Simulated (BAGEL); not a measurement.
# UHF/6-31G(d) (density fitting with qzvpp-jkfit, spherical functions) run of SiNH3OF (SMILES N[Si](O)F)

What is the vertical doublet–quartet gap of SiNH3OF at UHF/6-31G* (density fitting with qzvpp-jkfit, spherical functions)? 

Program for the calculation: BAGEL 1.2.2.

6 further runs of the same task are left out: 2 that didn't finish, 4 set aside as unsound or not needed.

**1. The structure to begin with**

SiNH3OF: 7 atoms, total charge 0, spin state doublet. As SMILES, `N[Si](O)F`. The shape is that of a PBE0-D4/def2-TZVP optimisation. This is one conformer, not always the lowest.

Bond lengths: N1–Si2 1.703 Å, Si2–O3 1.641 Å, Si2–F4 1.603 Å, N1–H5 1.007 Å, N1–H6 1.007 Å, O3–H7 0.959 Å. Angles: N1–Si2–O3 105.6°, N1–Si2–F4 105.8°, O3–Si2–F4 112.4°, Si2–N1–H5 119.8°, Si2–N1–H6 120.1°, Si2–O3–H7 116.5°, H5–N1–H6 112.0°.

**2. The energy at UHF/6-31G(d) (density fitting with qzvpp-jkfit, spherical functions)**

Input file input.json:

```json
{ "bagel" : [

{
  "title" : "molecule",
  "basis" : "6-31gs.json",
  "df_basis" : "qzvpp-jkfit",
  "angstrom" : true,
  "geometry" : [
    { "atom" : "N", "xyz" : [   -0.466100,    1.085300,   -0.071800 ] },
    { "atom" : "Si", "xyz" : [    0.030000,   -0.446900,    0.480400 ] },
    { "atom" : "O", "xyz" : [    1.137400,   -0.972600,   -0.610500 ] },
    { "atom" : "F", "xyz" : [   -1.291300,   -1.355100,    0.497600 ] },
    { "atom" : "H", "xyz" : [    0.224000,    1.777900,   -0.314600 ] },
    { "atom" : "H", "xyz" : [   -1.310200,    1.502200,    0.286400 ] },
    { "atom" : "H", "xyz" : [    1.737400,   -1.658800,   -0.313200 ] }
  ]
},
{
  "title" : "uhf",
  "nopen" : 1
},
{
  "title" : "print",
  "file" : "orbitals.molden",
  "orbitals" : true
}

]}
```

The basis set 6-31G* is read from a file made from the Basis Set Exchange's data (not shown).

Launch:

```console
BAGEL_NUM_THREADS=1 BAGEL input.json > input.out
```

The log of the run:

```text
* using 1 threads per process

  ===============================================================
  ===============================================================

  *** Geometry ***

  { "atom" : "N", "xyz" : [     -0.880801,      2.050920,     -0.135682 ] },
  { "atom" : "Si", "xyz" : [      0.056692,     -0.844519,      0.907824 ] },
  { "atom" : "O", "xyz" : [      2.149374,     -1.837948,     -1.153678 ] },
  { "atom" : "F", "xyz" : [     -2.440203,     -2.560768,      0.940328 ] },
  { "atom" : "H", "xyz" : [      0.423299,      3.359744,     -0.594508 ] },
  { "atom" : "H", "xyz" : [     -2.475919,      2.838747,      0.541218 ] },
  { "atom" : "H", "xyz" : [      3.283210,     -3.134678,     -0.591862 ] },

  Number of auxiliary basis functions:      413

  Since a DF basis is specified, we compute 2- and 3-index integrals:
    o Being stored without compression. Storage requirement is 0.014 GB

  Number of basis functions:       66
  Number of electrons      :       41

    * METHOD: MOLECULE                             0.14

  *** Open-shell HF ***

  === Nuclear Repulsion ===
   176.1400777151

      * DIIS with orbital gradients will be used.

  === UHF iteration (6-31gs.json) ===
      0       -519.15724506          0.06111569           0.07
      1       -519.38048543          0.03804406           0.07
      2       -519.45675607          0.02306604           0.07
      3       -519.49918328          0.00111098           0.07
      4       -519.49968476          0.00053275           0.07
      5       -519.49976172          0.00013898           0.07
      6       -519.49978015          0.00005290           0.07
      7       -519.49978426          0.00001932           0.07
      8       -519.49978496          0.00000893           0.07
      9       -519.49978512          0.00000401           0.07
     10       -519.49978516          0.00000153           0.06
     11       -519.49978517          0.00000066           0.06
     12       -519.49978517          0.00000031           0.07
     13       -519.49978517          0.00000016           0.07
     14       -519.49978517          0.00000006           0.06
     15       -519.49978517          0.00000003           0.05
     16       -519.49978517          0.00000001           0.08
     17       -519.49978517          0.00000001           0.08
    * SCF iteration converged.

    * S^2 (UHF) is 0.7544

    * Permanent dipole moment:
           (   -0.639262,    -0.481270,    -0.620074) a.u.

    * METHOD: UHF                                  1.31

    * METHOD: PRINT                                0.01

  ===============================================================
```

Wall time 1.6 s (1 thread of Intel Xeon 6975P-C (Granite Rapids), shared host).

**3. The quartet at the same level**

Input file hf.json:

```json
{ "bagel" : [

{
  "title" : "molecule",
  "basis" : "6-31gs.json",
  "df_basis" : "qzvpp-jkfit",
  "angstrom" : "true",
  "geometry" : [
    { "atom" : "N", "xyz" : [      -0.466100,       1.085300,      -0.071800 ] },
    { "atom" : "Si", "xyz" : [       0.030000,      -0.446900,       0.480400 ] },
    { "atom" : "O", "xyz" : [       1.137400,      -0.972600,      -0.610500 ] },
    { "atom" : "F", "xyz" : [      -1.291300,      -1.355100,       0.497600 ] },
    { "atom" : "H", "xyz" : [       0.224000,       1.777900,      -0.314600 ] },
    { "atom" : "H", "xyz" : [      -1.310200,       1.502200,       0.286400 ] },
    { "atom" : "H", "xyz" : [       1.737400,      -1.658800,      -0.313200 ] }
  ]
},

{
  "title" : "uhf",
  "nopen" : 3
},

{
  "title" : "print",
  "file" : "orbitals.molden",
  "orbitals" : "true"
}

]}
```

The basis set 6-31G* is read from a file made from the Basis Set Exchange's data (not shown).

Launch:

```console
BAGEL_NUM_THREADS=1 BAGEL hf.json > hf.out
```

The log of the run:

```text
* using 1 threads per process

  ===============================================================
  ===============================================================

  *** Geometry ***

  { "atom" : "N", "xyz" : [     -0.880801,      2.050920,     -0.135682 ] },
  { "atom" : "Si", "xyz" : [      0.056692,     -0.844519,      0.907824 ] },
  { "atom" : "O", "xyz" : [      2.149374,     -1.837948,     -1.153678 ] },
  { "atom" : "F", "xyz" : [     -2.440203,     -2.560768,      0.940328 ] },
  { "atom" : "H", "xyz" : [      0.423299,      3.359744,     -0.594508 ] },
  { "atom" : "H", "xyz" : [     -2.475919,      2.838747,      0.541218 ] },
  { "atom" : "H", "xyz" : [      3.283210,     -3.134678,     -0.591862 ] },

  Number of auxiliary basis functions:      413

  Since a DF basis is specified, we compute 2- and 3-index integrals:
    o Being stored without compression. Storage requirement is 0.014 GB

  Number of basis functions:       66
  Number of electrons      :       41

    * METHOD: MOLECULE                             0.15

  *** Open-shell HF ***

  === Nuclear Repulsion ===
   176.1400777151

      * DIIS with orbital gradients will be used.

  === UHF iteration (6-31gs.json) ===
      0       -518.94012215          0.05315478           0.06
      1       -519.11872362          0.03643581           0.06
      2       -519.18645559          0.02353817           0.06
      3       -519.23192945          0.00146159           0.06
      4       -519.23400565          0.00078051           0.06
      5       -519.23474326          0.00044918           0.07
      6       -519.23522992          0.00029424           0.06
      7       -519.23554514          0.00020318           0.06
      8       -519.23566294          0.00012206           0.07
      9       -519.23572613          0.00006706           0.06
     10       -519.23574668          0.00003969           0.06
     11       -519.23575211          0.00002476           0.06
     12       -519.23575448          0.00001501           0.06
     13       -519.23575539          0.00000896           0.07
     14       -519.23575571          0.00000548           0.06
     15       -519.23575580          0.00000287           0.06
     16       -519.23575582          0.00000176           0.06
     17       -519.23575583          0.00000103           0.06
     18       -519.23575584          0.00000054           0.06
     19       -519.23575584          0.00000039           0.06
     20       -519.23575584          0.00000025           0.06
     21       -519.23575584          0.00000014           0.06
     22       -519.23575584          0.00000007           0.06
     23       -519.23575584          0.00000005           0.06
     24       -519.23575584          0.00000003           0.06
     25       -519.23575584          0.00000001           0.06
     26       -519.23575584          0.00000001           0.06
    * SCF iteration converged.

    * S^2 (UHF) is 3.7590

    * Permanent dipole moment:
           (   -0.832317,     0.127255,    -0.340247) a.u.

    * METHOD: UHF                                  1.76

    * METHOD: PRINT                                0.01

  ===============================================================
```

It took 2.1 s on 1 thread of Intel Xeon 6975P-C (Granite Rapids), shared host.

**4. Outcome**

At UHF/6-31G* (density fitting with qzvpp-jkfit, spherical functions):

| quantity | value |
| --- | --- |
| doublet: total energy | -519.49979 Eh |
| doublet: dipole moment | 2.57 D |
| doublet: ⟨S²⟩ | 0.754 |
| quartet: total energy | -519.23576 Eh |
| quartet: dipole moment | 2.31 D |
| quartet: ⟨S²⟩ | 3.759 |
| vertical energy of the quartet above the doublet | 7.185 eV |

At this shape the quartet lies 7.18 eV (166 kcal/mol) above the doublet.
